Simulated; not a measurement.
# MnCu3: from a guess to a relaxed structure, part 3 of 3

Aim: relax a trial structure of MnCu3 and see where it ends.

DFT PBE, scalar-relativistic, plane waves, PAW. Earlier steps stand in the parts before.

### Step 5. Variant: occupations.method methfessel_paxton, occupations.width 0.15

Input file input.yaml:

```yaml
crystal:
  lattice:
    - [2.5622684778, 0.0, 0.0]
    - [-1.2811342389, 2.2189895931, 0.0]
    - [0.0, 0.0, 8.5306831068]
  atoms:
    - { symbol: Mn, position: [0.6666666667, 0.3333333333, 0.5], spin: 2.41 }
    - { symbol: Cu, position: [0.3333333333, 0.6666666667, 0.7515502529] }
    - { symbol: Cu, position: [0.3333333333, 0.6666666667, 0.2484497471] }
    - { symbol: Cu, position: [0.6666666667, 0.3333333333, 0.0] }
basis:
  ecutwfc: 420
kpoints:
  mp_grid: { grid: [24, 24, 6] }
hamiltonian:
  xc: pbe
scf:
  occupations: { method: methfessel_paxton, width: 0.15 }
output:
  forces: true
  eigenvalues: true
  stress: true
magnetization:
  spin_polarized: true
```

Command:

```
$ dft run input.yaml --threads 1 --pin off --max-ram 2560MiB --backend cpu --events-out ev --progress --plain --runs-dir out
```

Log:

```text
Warning: RAYON_NUM_THREADS=1 ignored (pool sized by the plan → 1); use --threads N
Engine: dft, x86_64-unknown-linux-gnu
Pseudopotentials: kind: paw
Pseudopotential: Mn, paw, valence charge 15, recommended cutoff 420 eV (normal), Mn.paw
Pseudopotential: Cu, paw, valence charge 19, recommended cutoff 420 eV (normal), Cu.paw
Functional definition: PBE
  parameter kappa = 0.804
  parameter beta = 0.06672455060314922
  exchange = pbe_x(kappa = kappa, mu = beta*pi^2/3)
  correlation = pbe_c(beta = beta)
Crystal: 4 atoms, lattice volume = 48.502 Å³
Basis set: ecut = 420 eV, 971 PW (Γ), exchange–correlation on 36×36×120 points (8 copies of the dense FFT grid, shifted against one another)
Bands: 45, of which v1, the nominal top of the filled ones, is band 36 counted from 1 (35 counted from 0)
Symmetry: 12 space group operations
Space group: P-6m2 (ITA 187), of the structure as read, at distance tolerance 3.6e-5 Å
Magnetic group: BNS 187.209 (UNI 1439), of the structure as read, at distance tolerance 3.6e-5 Å
k-points: 244 of 3456 (time reversal used)
Non-local potential: Mn, projectors of the file, l = 0: 3, l = 1: 2, l = 2: 3, l = 3: 1
Non-local potential: Cu, projectors of the file, l = 0: 3, l = 1: 2, l = 2: 3, l = 3: 1
PAW form: soft (Blöchl's): semilocal exchange-correlation on the pseudo side does not see the compensation charge
PAW one-centre angular grid: Mn, 590 points (default); XC on 64 Gauss nodes
PAW one-centre angular grid: Cu, 590 points (default); XC on 64 Gauss nodes
Initial density: superposition of atomic densities (chi_scale 0.1, normalization cell)
Starting moments: Σ|m| = 2.41 μB on 1 of 4 sites
Initial wavefunctions: pseudopotential atomic-orbital guess
Functional: x = pbe(κ = 0.804, μ = 0.2195149727645171), c = pbe(β = 0.06672455060314922)
SCF iter   1: F=—  HF=-23777.305588 eV  |F-HF|=—  |Δ(HF+E_count)|=         —  Δρ=1.77e-1 (↑1.45e-1 ↓1.77e-1)  dr2=5.04e1  dr2_m=3.15e-1  M=2.144 μB ∫|m|=2.237 μB  β_m=0.30  ethr=3.10e-3  ⟨swp⟩=4.9  Hψ=67534  notcnv=0  defer=133
Mixer restart at iter 1: flushing history
preconditioner: auto → Kerker (q_TF=auto, 2.914 Å⁻¹)  [metal: Δε(μ)=0.002 eV  Ē_g=8.072 eV  σ=0.150 eV  W_gap=0.01  n_scr=12 (ndim 8)  ℏωp=33.7 eV  f_vac=0.000  D(μ)=5.39/eV (n_scr^D=66)]
spin=Collinear: Kerker preconditioning applied to the charge; magnetization (m = ρ↑ − ρ↓) channel mixes plain (no charge-response kernel on spin).
SCF iter   2: F=—  HF=-23774.992678 eV  |F-HF|=—  |Δ(HF+E_count)|=    2.31e0  Δρ=2.75e-2 (↑2.69e-2 ↓2.75e-2)  dr2=3.93e0  dr2_m=7.50e-2  M=2.148 μB ∫|m|=2.243 μB  β_m=0.30  ethr=3.10e-3  ⟨swp⟩=3.0  Hψ=50051  notcnv=0  defer=1285
SCF iter   3: F=—  HF=-23774.287494 eV  |F-HF|=—  |Δ(HF+E_count)|=   7.05e-1  Δρ=3.68e-2 (↑3.28e-2 ↓3.68e-2)  dr2=7.43e0  dr2_m=5.28e-2  M=2.326 μB ∫|m|=2.447 μB  β_m=0.38  ethr=3.10e-3  ⟨swp⟩=2.0  Hψ=35787  notcnv=0  defer=1370
SCF iter   4: F=—  HF=-23773.925732 eV  |F-HF|=—  |Δ(HF+E_count)|=   3.62e-1  Δρ=1.90e-2 (↑1.90e-2 ↓1.66e-2)  dr2=2.29e0  dr2_m=2.22e-2  M=2.409 μB ∫|m|=2.562 μB  β_m=0.42  ethr=3.10e-3  ⟨swp⟩=2.2  Hψ=26488  notcnv=0  defer=1368
SCF iter   5: F=—  HF=-23773.838127 eV  |F-HF|=—  |Δ(HF+E_count)|=   8.76e-2  Δρ=2.28e-2 (↑2.07e-2 ↓2.28e-2)  dr2=1.45e0  dr2_m=1.55e-2  M=2.438 μB ∫|m|=2.601 μB  β_m=0.37  ethr=3.10e-3  ⟨swp⟩=2.1  Hψ=29911  notcnv=0  defer=1359
SCF iter   6: F=—  HF=-23773.781884 eV  |F-HF|=—  |Δ(HF+E_count)|=   5.62e-2  Δρ=1.10e-2 (↑7.85e-3 ↓1.10e-2)  dr2=2.46e-1  dr2_m=1.18e-2  M=2.483 μB ∫|m|=2.648 μB  β_m=0.48  ethr=2.02e-3  ⟨swp⟩=2.0  Hψ=26066  notcnv=0  defer=1362
SCF iter   7: F=—  HF=-23773.818519 eV  |F-HF|=—  |Δ(HF+E_count)|=   3.66e-2  Δρ=7.13e-3 (↑4.71e-3 ↓7.13e-3)  dr2=9.14e-3  dr2_m=1.38e-2  M=2.612 μB ∫|m|=2.774 μB  β_m=0.74  ethr=3.41e-4  ⟨swp⟩=2.6  Hψ=37657  notcnv=0  defer=1372
SCF iter   8: F=—  HF=-23773.821281 eV  |F-HF|=—  |Δ(HF+E_count)|=   2.76e-3  Δρ=5.09e-3 (↑3.87e-3 ↓5.09e-3)  dr2=2.07e-2  dr2_m=3.08e-3  M=2.653 μB ∫|m|=2.818 μB  β_m=0.87  ethr=1.27e-5  ⟨swp⟩=2.0  Hψ=36651  notcnv=0  defer=1372
SCF iter   9: F=—  HF=-23773.819683 eV  |F-HF|=—  |Δ(HF+E_count)|=   1.60e-3  Δρ=3.75e-3 (↑3.75e-3 ↓1.10e-3)  dr2=4.89e-3  dr2_m=1.69e-3  M=2.705 μB ∫|m|=2.873 μB  β_m=0.94  ethr=1.27e-5  ⟨swp⟩=2.0  Hψ=35022  notcnv=0  defer=1368
SCF iter  10: F=—  HF=-23773.819277 eV  |F-HF|=—  |Δ(HF+E_count)|=   4.06e-4  Δρ=2.25e-3 (↑1.60e-3 ↓2.25e-3)  dr2=3.30e-3  dr2_m=5.78e-4  M=2.694 μB ∫|m|=2.863 μB  β_m=0.84  ethr=6.80e-6  ⟨swp⟩=2.0  Hψ=34858  notcnv=0  defer=1358
SCF iter  11: F=—  HF=-23773.818867 eV  |F-HF|=—  |Δ(HF+E_count)|=   4.10e-4  Δρ=1.04e-4 (↑6.15e-5 ↓1.04e-4)  dr2=1.05e-5  dr2_m=1.22e-6  M=2.685 μB ∫|m|=2.853 μB  β_m=0.92  ethr=4.58e-6  ⟨swp⟩=2.1  Hψ=28494  notcnv=0  defer=1358
SCF iter  12: F=—  HF=-23773.818870 eV  |F-HF|=—  |Δ(HF+E_count)|=   3.27e-6  Δρ=1.33e-4 (↑1.08e-4 ↓1.33e-4)  dr2=2.49e-5  dr2_m=1.54e-7  M=2.684 μB ∫|m|=2.853 μB  β_m=0.92  ethr=1.45e-8  ⟨swp⟩=2.0  Hψ=36627  notcnv=0  defer=1358
SCF iter  13: F=—  HF=-23773.804327 eV  |F-HF|=—  |Δ(HF+E_count)|=         —  Δρ=4.64e-4 (↑2.75e-4 ↓4.64e-4)  dr2=6.28e-5  dr2_m=4.83e-5  M=2.694 μB ∫|m|=2.860 μB  β_m=0.92  ethr=1.45e-8  ⟨swp⟩=2.0  Hψ=30809  notcnv=0  defer=1358
Mixer restart at iter 13: flushing history
iteration 13: the input's own smearing fills from here on; a Gaussian of 0.15 eV has filled iterations ahead of it
SCF iter  14: F=—  HF=-23773.804380 eV  |F-HF|=—  |Δ(HF+E_count)|=   5.25e-5  S|Δr|=    0.00e0  Δρ=7.17e-4 (↑7.17e-4 ↓3.80e-4)  dr2=3.64e-4  dr2_m=5.53e-5  M=2.700 μB ∫|m|=2.866 μB  β_m=0.78  ethr=1.45e-8  ⟨swp⟩=2.3  Hψ=38765  notcnv=0  defer=1358  recentre
SCF iter  15: F=—  HF=-23773.804370 eV  |F-HF|=—  |Δ(HF+E_count)|=   9.14e-6  S|Δr|=    0.00e0  Δρ=5.35e-4 (↑2.63e-4 ↓5.35e-4)  dr2=2.91e-4  dr2_m=1.94e-5  M=2.700 μB ∫|m|=2.865 μB  β_m=0.25  ethr=1.45e-8  ⟨swp⟩=2.5  Hψ=40355  notcnv=0  defer=1358
SCF iter  16: F=—  HF=-23773.804357 eV  |F-HF|=—  |Δ(HF+E_count)|=   1.33e-5  S|Δr|=    0.00e0  Δρ=2.70e-4 (↑2.70e-4 ↓2.04e-4)  dr2=1.72e-5  dr2_m=2.15e-5  M=2.703 μB ∫|m|=2.869 μB  β_m=0.39  ethr=1.45e-8  ⟨swp⟩=2.0  Hψ=38606  notcnv=0  defer=1353
SCF iter  17: F=—  HF=-23773.804370 eV  |F-HF|=—  |Δ(HF+E_count)|=   1.33e-5  S|Δr|=    0.00e0  Δρ=2.02e-4 (↑1.31e-4 ↓2.02e-4)  dr2=5.67e-5  dr2_m=5.26e-6  M=2.710 μB ∫|m|=2.875 μB  β_m=0.47  ethr=1.45e-8  ⟨swp⟩=2.0  Hψ=37416  notcnv=0  defer=1351
SCF iter  18: F=—  HF=-23773.804372 eV  |F-HF|=—  |Δ(HF+E_count)|=   2.07e-6  S|Δr|=    0.00e0  Δρ=1.43e-4 (↑9.65e-5 ↓1.43e-4)  dr2=4.64e-5  dr2_m=1.13e-6  M=2.712 μB ∫|m|=2.878 μB  β_m=0.37  ethr=1.45e-8  ⟨swp⟩=2.0  Hψ=27642  notcnv=0  defer=1351
SCF iter  19: F=—  HF=-23773.804370 eV  |F-HF|=—  |Δ(HF+E_count)|=   2.36e-6  S|Δr|=    0.00e0  Δρ=4.11e-5 (↑3.48e-5 ↓4.11e-5)  dr2=1.09e-5  dr2_m=8.87e-8  M=2.714 μB ∫|m|=2.880 μB  β_m=0.36  ethr=1.45e-8  ⟨swp⟩=2.0  Hψ=28637  notcnv=0  defer=1351
SCF iter  20: F=—  HF=-23773.804370 eV  |F-HF|=—  |Δ(HF+E_count)|=   2.77e-7  S|Δr|=    0.00e0  Δρ=1.62e-5 (↑1.62e-5 ↓1.58e-5)  dr2=9.57e-7  dr2_m=7.32e-9  M=2.714 μB ∫|m|=2.880 μB  β_m=0.61  ethr=1.45e-8  ⟨swp⟩=1.0  Hψ=20635  notcnv=0  defer=1351
SCF iter  21: F=—  HF=-23773.804370 eV  |F-HF|=—  |Δ(HF+E_count)|=   2.59e-9  S|Δr|=    0.00e0  Δρ=1.02e-5 (↑9.96e-6 ↓1.02e-5)  dr2=2.01e-7  dr2_m=1.35e-9  M=2.714 μB ∫|m|=2.880 μB  β_m=0.71  ethr=1.33e-9  ⟨swp⟩=1.0  Hψ=20636  notcnv=0  defer=1351
SCF iter  22: F=-23773.804370 eV  HF=-23773.804370 eV  |F-HF|=1.08e-8  |Δ(HF+E_count)|=   2.58e-8  S|Δr|=    0.00e0  Δρ=2.74e-6 (↑2.74e-6 ↓2.42e-6)  dr2=1.72e-8  dr2_m=9.14e-11  M=2.714 μB ∫|m|=2.880 μB  ethr=1.39e-10  ⟨swp⟩=8.7  Hψ=85002  notcnv=0
SCF 1 converged in 22 iterations: F = -23773.804370 eV  dr2 = 1.72e-8
this state was not tested for a lower state beside it, because cold or Methfessel-Paxton smearing, or corrected tetrahedra, fill the levels in a way that the test cannot read (fill_not_monotonic; see scf.lower_state_search)
SCF converged after 22 iterations
Magnetization: 2.7135 μB (37.3568 up, 34.6432 down)
Absolute magnetization: 2.8873 μB (∫|ρ↑−ρ↓|, with the PAW one-centre terms)
Spin contamination: 0.1242 ħ² per cell (⟨S²⟩ above its minimum at these occupations)
Per-site moments (μB) at R_I (Å): [(2.521179227090738, 1.056935747094671), (0.047598459987915065, 1.056935747094671), (0.047598459987915585, 1.056935747094671), (0.004206031416840696, 1.056935747094671)]
Free energy (F): -23773.804370 eV
Harris-Foulkes:  -23773.804370 eV  (|F-HF|=1.08e-8)
Internal energy: -23773.802701 eV  (E = F + TS)
E sigma→0 (E₀):  -23773.803953 eV
Entropy (-TS):   -0.001669 eV (-0.417 meV/atom)
Fermi energy:    16.643828 eV
--- Per-component energies (eV) ---
  E_band       = -1292.262019
  E_kinetic    = 1204.202342
  E_local      = -14303.106058  (includes V_loc(G=0)·N_el)
  E_nonlocal   = 1410.318275
  E_hartree    = 6270.087464
  E_xc         = -382.442072
  E_vxc        = -492.349524  (∫ρ·V_xc dr)
  E_paw        = -6287.331193  (= ΣΔE_a)
  E_vpaw       = -1651.497271  (= ΣTr[D̂ρ^β])
  E_aug_tail   = 0.000768  (compensation charges beyond the density's cutoff)
  E_ewald      = -11685.532227
  E_smearing   = -0.001669  (= −TS)
  E_closure    = 0.000000  (closes the sum)
  Σ components = -23773.804370   (vs F -23773.804370, Δ=0.00e0)
--- Forces (eV/Å), atoms counted from 1 ---
  atom   1  Mn    -0.00000000    -0.00000000     0.00000000
  atom   2  Cu    -0.00000000     0.00000000     0.00119966
  atom   3  Cu    -0.00000000     0.00000000    -0.00119966
  atom   4  Cu     0.00000000     0.00000000     0.00000000
  max |Σ_I F_I| component: 2.31e-17 eV/Å
--- Stress (GPa, compression-positive) ---
        0.036732      -0.000000       0.000000
        0.000000       0.036732       0.000000
        0.000000       0.000000      -0.012181
  P = ⅓ Tr σ = 0.0204 GPa (0.204 kbar)
--- Band table (eV; the first three rows and the last of 488) ---
  k-point 0 ↑: bands = ["-96.0026", "-96.0025", "-95.8940", "-63.4994", "-53.4092", "-53.4016", "-53.3097", "-53.3097", "-53.3094", "-53.3094", "-53.2514", "-53.2250", "-53.2250", "-32.3261", "-31.9704", "-31.9704", "7.5600", "9.4831", "9.8569", "11.6759", "13.3273", "13.5211", "13.6840", "13.6840", "13.7024", "13.7024", "13.8215", "13.8215", "14.0598", "14.2843", "14.2843", "14.4519", "14.4519", "14.8254", "14.8254", "15.2206", "15.2206", "15.6446", "16.3274", "16.3274", "20.8145", "28.5921", "29.1855", "36.8701", "38.3243"]
  k-point 1 ↑: bands = ["-96.0026", "-96.0025", "-95.8940", "-63.4994", "-53.4092", "-53.4016", "-53.3097", "-53.3097", "-53.3094", "-53.3094", "-53.2514", "-53.2250", "-53.2250", "-32.3261", "-31.9704", "-31.9704", "7.6168", "9.0708", "10.2999", "11.6444", "13.3648", "13.5345", "13.6808", "13.6808", "13.7038", "13.7038", "13.8224", "13.8224", "14.0600", "14.2791", "14.2791", "14.4694", "14.4694", "14.8087", "14.8087", "15.2256", "15.2256", "15.3929", "16.3277", "16.3277", "21.2182", "27.0379", "30.8191", "36.8647", "38.0778"]
  k-point 2 ↑: bands = ["-96.0026", "-96.0025", "-95.8940", "-63.4994", "-53.4091", "-53.4017", "-53.3097", "-53.3097", "-53.3094", "-53.3094", "-53.2514", "-53.2249", "-53.2249", "-32.3261", "-31.9704", "-31.9704", "7.7764", "8.6019", "10.8378", "11.5343", "13.4564", "13.5922", "13.6777", "13.6777", "13.7028", "13.7028", "13.8253", "13.8253", "14.0703", "14.2697", "14.2697", "14.5077", "14.5077", "14.7713", "14.7713", "14.8651", "15.2349", "15.2349", "16.3283", "16.3283", "22.2245", "25.3441", "32.7600", "36.6659", "36.8890"]
  k-point 243 ↓: bands = ["-95.9073", "-95.9073", "-95.8733", "-60.6511", "-53.3036", "-53.2969", "-53.2948", "-53.2927", "-53.2913", "-53.2910", "-53.2679", "-53.2611", "-53.2297", "-29.6960", "-29.6941", "-29.2572", "12.7277", "12.7503", "12.9076", "12.9162", "12.9900", "13.1791", "13.2378", "13.3242", "13.4717", "13.5077", "14.1622", "14.2993", "14.3303", "14.5420", "14.9132", "16.3647", "16.4799", "16.7673", "17.0500", "18.0258", "20.2986", "20.3975", "20.6712", "21.5438", "21.6127", "22.3817", "24.9707", "25.2610", "25.4392"]
```

Wall time 4.3 min (1 thread of Intel Xeon Platinum 8259CL at 2.50GHz (Skylake/Cascade Lake), shared host); peak memory 0.99 GiB.

| run | ending | energy change | pressure (GPa) | gap (eV) | abs. moment (μB) | force (eV/Å) | cycles | time |
| --- | --- | --- | --- | --- | --- | --- | --- | --- |
| step 4 | converged | 0 | 0.0 | 0.00 | 2.88 | 0.00 | - | 14 min |
| variant | converged | 0.0 meV/atom (σ→0) | 0.0 | 0.00 | 2.89 | 0.00 | 22 | 4.3 min |

Changing the smearing hardly moves the energy: 0.0 meV/atom.

### Step 6. Summary of results

The summary covers parts 1 to 3. Changes of volume or cell count from the first structure of part 1.

| quantity | value |
| --- | --- |
| symmetry at the end (tolerance 0.05 Å) | space group P-6m2 (No. 187) |
| conventional cell | a = 2.562 Å, b = 2.562 Å, c = 8.531 Å, α = 90.00°, β = 90.00°, γ = 120.00° |
| volume | 12.13 Å³/atom |
| energy over the elements | +0.15 eV/atom |
| gap on the mesh | none (metal) |
| total moment | 2.70 μB/cell |

The space group P-6m2 (No. 187) is kept, and the volume per atom shrinks by 5.3 % from the first guess. The formation energy is positive, so the separate elements lie lower. No finished test with a distortion of lower symmetry is shown, so the end may be a saddle point. Other magnetic orders were not searched.
